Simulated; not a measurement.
**AcP (zincblende): a single-point run**

The task is a single-point run on AcP (zincblende). The structure is shown as the input types it.

Computed with an electronic-structure code (DFT r2SCAN, scalar-relativistic, plane waves, PAW, unless a step's input says otherwise).

3 further runs of the same task are left out: 2 that didn't finish, 1 set aside as unsound or not needed.

### 1 The structure to begin with

Symmetry: F-43m, No. 216, cubic system. Conventional cell: a = 6.876 Å, b = 6.876 Å, c = 6.876 Å, α = 90.00°, β = 90.00°, γ = 90.00°. Ac (site symmetry -43m) is surrounded by 4 P at 2.98 Å. P (site symmetry -43m) has 4 Ac at 2.98 Å as nearest neighbours.

Structure file:

```
Ac P
1.0
     0.00000    3.43809    3.43809
     3.43809    0.00000    3.43809
     3.43809    3.43809    0.00000
Ac P
1 1
Cartesian
  0.0000 0.0000 0.0000
  1.7190 1.7190 1.7190
```

### 2 Input and run

input.yaml reads:

```yaml
crystal:
  lattice:
    - [0.0, 3.4380928638, 3.4380928638]
    - [3.4380928638, 0.0, 3.4380928638]
    - [3.4380928638, 3.4380928638, 0.0]
  atoms:
    - { symbol: Ac, position: [0.0, 0.0, 0.0] }
    - { symbol: P, position: [0.25, 0.25, 0.25] }
basis:
  ecutwfc: 600
  ecutrho_ratio: 5
kpoints:
  mp_grid: { grid: [6, 6, 6] }
hamiltonian:
  xc: r2scan
scf:
  occupations: { method: gaussian, width: 0.05 }
  max_iter: 50
output:
  forces: true
  stress: true
magnetization:
  spin_polarized: true
  initial_magnetization: 15
```

Run with:

```sh
$ dft run input.yaml --threads 2 --pin off --max-ram 3072MiB --backend cpu --events-out ev --progress --plain --runs-dir out
```

What it wrote, shortened:

```text
Warning: where an SCF of this run starts from atoms to list the orders of its open shells, Ac (site 0, from 0) starts with 1.00 μB on its 6d shell, in the place of the 7.50 μB that the deck gives it: its open shells can hold no more by Hund's first rule. To start from spheres of the given [...]
Warning: RAYON_NUM_THREADS=2 ignored (pool sized by the plan → 2); use --threads N
[...]
Pseudopotentials: kind: paw
Pseudopotential: Ac, paw, valence charge 21, recommended cutoff 590 eV (normal), Ac.paw
Pseudopotential: P, paw, valence charge 5, recommended cutoff 500 eV (meta_gga), P.paw
Functional definition: r2SCAN
[...]
Crystal: 2 atoms, lattice volume = 81.280 Å³
Basis set: ecut = 600 eV, 2733 PW (Γ), exchange–correlation on 180×180×180 points (64 copies of the dense FFT grid, shifted against one another)
Bands: 25, of which v1, the nominal top of the filled ones, is band 13 counted from 1 (12 counted from 0)
Symmetry: 24 space group operations
Space group: F-43m (ITA 216), of the structure as read, at distance tolerance 4.3e-5 Å
Magnetic group: BNS 216.74 (UNI 1576), of the structure as read, at distance tolerance 4.3e-5 Å
k-points: 16 of 216 (time reversal used)
[...]
Starting moments: Σ|m| = 15 μB on 2 of 2 sites
[...]
SCF iter   1: F=—  HF=-16700.836590 eV  |F-HF|=—  |Δ(HF+E_count)|=         —  Δρ=1.29e-1 (↑1.16e-1 ↓1.29e-1)  dr2=4.33e0  dr2_τ=9.44e-1  dr2_m=1.03e1  M=15.000 μB ∫|m|=15.000 μB  β_m=0.30  ethr=3.10e-3  ⟨swp⟩=11.3  Hψ=5730  notcnv=0
[...]
spin=Collinear: Kerker preconditioning applied to the charge; magnetization (m = ρ↑ − ρ↓) channel mixes plain (no charge-response kernel on spin).
[...]
SCF iter  21: F=-16804.463600 eV  HF=-16804.463600 eV  |F-HF|=4.37e-11  |Δ(HF+E_count)|=   6.29e-9  Δρ=1.90e-7 (↑1.90e-7 ↓1.27e-7)  dr2=4.76e-11  dr2_τ=7.01e-12  dr2_m=5.63e-12  M=0.000 μB ∫|m|=0.000 μB  ethr=1.17e-12  ⟨swp⟩=1.2  Hψ=2147  notcnv=0
[...]
WARN: the starting moments were not kept: the SCF closed with an absolute magnetisation of 4.2e-6 μB, where they sum to 15 μB in size (2 sites). That is at most 0.1 of that sum. Measured as dr2_m measures the in/out step, that magnetisation stands 1.8e-12 eV from none, at or under the [...]
this state was not tested for a lower state beside it, because the mixer in use, unlike msr1, does not test its closes by its own steps (another_mixer; see scf.mixing.algorithm and scf.lower_state_search)
SCF converged after 21 iterations
Magnetization: 0.0000 μB (13.0000 up, 13.0000 down)
Absolute magnetization: 0.0000 μB (∫|ρ↑−ρ↓|, with the PAW one-centre terms)
Spin contamination: 0.0000 ħ² per cell (⟨S²⟩ above its minimum at these occupations)
Per-site moments (μB) at R_I (Å): [(-2.3582654701811106e-7, 1.2282087512560769), (1.986662191583714e-6, 1.2282087512560769)]
Free energy (F): -16804.463600 eV
[...]
E sigma→0 (E₀):  -16804.463600 eV
Fermi energy:    7.593448 eV
[...]
--- Forces (eV/Å), atoms counted from 1 ---
  atom   1  Ac     0.00000000     0.00000000    -0.00000000
  atom   2  P     -0.00000000     0.00000000    -0.00000000
[...]
--- Stress (GPa, compression-positive) ---
       -0.004329      -0.000000      -0.000000
       -0.000000      -0.004329       0.000000
       -0.000000       0.000000      -0.004329
  P = ⅓ Tr σ = -0.0043 GPa (-0.043 kbar)
```

Run time: 16 s. Hardware: 2 threads of Arm Neoverse V2, shared host; peak memory 0.87 GiB.

### 3 A second look at the input

The run converged and reported no error, with warnings (given moment on shells, seeded moment not kept, stability check not made). Its log warns: «where an SCF of this run starts from atoms to list the orders of its open shells, Ac (site 0, from 0) starts with 1.00 μB on its 6d shell ...»

The suspect setting: magnetization.spin_polarized is true; magnetization.initial_magnetization is 15. The risk: unrealistic starting moment. The run ends with a total moment of 0.00 μB. The run converged, but that does not make its result sound.

Run again and compare: delete magnetization.spin_polarized and magnetization.initial_magnetization (the default then holds).

### 4 A check with that setting changed

Besides the cure, the input differs in scf.max_iter, output requests.

Changes to input.yaml since step 2:

```diff
@@ -17,3 +17,2 @@
   occupations: { method: gaussian, width: 0.05 }
-  max_iter: 50
 output:
@@ -21,4 +20,2 @@
   stress: true
-magnetization:
-  spin_polarized: true
-  initial_magnetization: 15
+  eigenvalues: true
```

Run with:

```sh
$ dft run input.yaml --threads 2 --pin off --max-ram 3072MiB --backend cpu --events-out ev --progress --plain --runs-dir out
```

From the output:

```text
[...]
Basis set: ecut = 600 eV, 2733 PW (Γ), exchange–correlation on 180×180×180 points (64 copies of the dense FFT grid, shifted against one another)
[...]
k-points: 16 of 216 (time reversal used)
[...]
SCF iter   1: F=—  HF=-16804.727200 eV  |F-HF|=—  |Δ(HF+E_count)|=         —  Δρ=2.95e-2  dr2=1.85e0  dr2_τ=2.36e-2  ethr=3.10e-3  ⟨swp⟩=11.1  Hψ=2088  notcnv=0
preconditioner: auto → none  [insulator: Δε(μ)=2.273 eV  Ē_g=12.015 eV  σ=0.050 eV  W_gap=1.00  n_scr=14 (ndim 8)  ℏωp=15.4 eV  f_vac=0.000  D(μ)=0.00/eV (n_scr^D=0)  ε∞_Penn≈2.6]
SCF iter   2: F=—  HF=-16804.432954 eV  |F-HF|=—  |Δ(HF+E_count)|=   2.94e-1  Δρ=1.47e-2  dr2=2.02e-1  dr2_τ=1.23e-2  ethr=3.10e-3  ⟨swp⟩=3.2  Hψ=595  notcnv=0
[...]
SCF iter   7: F=—  HF=-16804.463600 eV  |F-HF|=—  |Δ(HF+E_count)|=   8.32e-5  Δρ=8.07e-6  dr2=8.12e-8  dr2_τ=3.59e-9  ethr=3.85e-10  ⟨swp⟩=9.7  Hψ=2076  notcnv=0
SCF iter   8: F=-16804.463600 eV  HF=-16804.463600 eV  |F-HF|=8.37e-11  |Δ(HF+E_count)|=   9.95e-9  Δρ=1.38e-6  dr2=5.05e-10  dr2_τ=5.68e-11  ethr=3.12e-10  ⟨swp⟩=3.5  Hψ=1036  notcnv=0
[...]
SCF converged after 8 iterations
Free energy (F): -16804.463600 eV
[...]
E sigma→0 (E₀):  -16804.463600 eV
Fermi energy:    7.593446 eV
[...]
  P = ⅓ Tr σ = -0.0043 GPa (-0.043 kbar)
[...]
```

Wall time 4.4 s (2 threads of Arm Neoverse V2, shared host); peak memory 0.79 GiB.

| run | ending | energy change | pressure (GPa) | gap (eV) | force (eV/Å) | cycles | time |
| --- | --- | --- | --- | --- | --- | --- | --- |
| first try | converged | 0.0 meV/atom | 0.0 | 1.67 | 0.00 | 21 | 16 s |
| second try | converged | 0 | 0.0 | 1.67 | 0.00 | 8 | 4.4 s |

### 5 Outcome

```
                           quantity                                          value
                          first try                       converged, 21 SCF cycles
                 setting under test  spin_polarized true, initial_magnetization 15
                         second try                        converged, 8 SCF cycles
energy (zero set by the potentials)                                 -16804.4636 eV
                           pressure                                       0.00 GPa
                    gap on the mesh                                        1.67 eV
                      largest force                                     0.000 eV/Å
```

Both runs end at the same energy: the doubtful setting did not spoil the result here, but it cost 21 cycles against 8. The gap of the reference lacks spin-orbit coupling, though the cell holds Ac.

The gaps are Kohn-Sham values of a semilocal functional, not quasiparticle or optical gaps. Such gaps usually fall short of the measured ones.
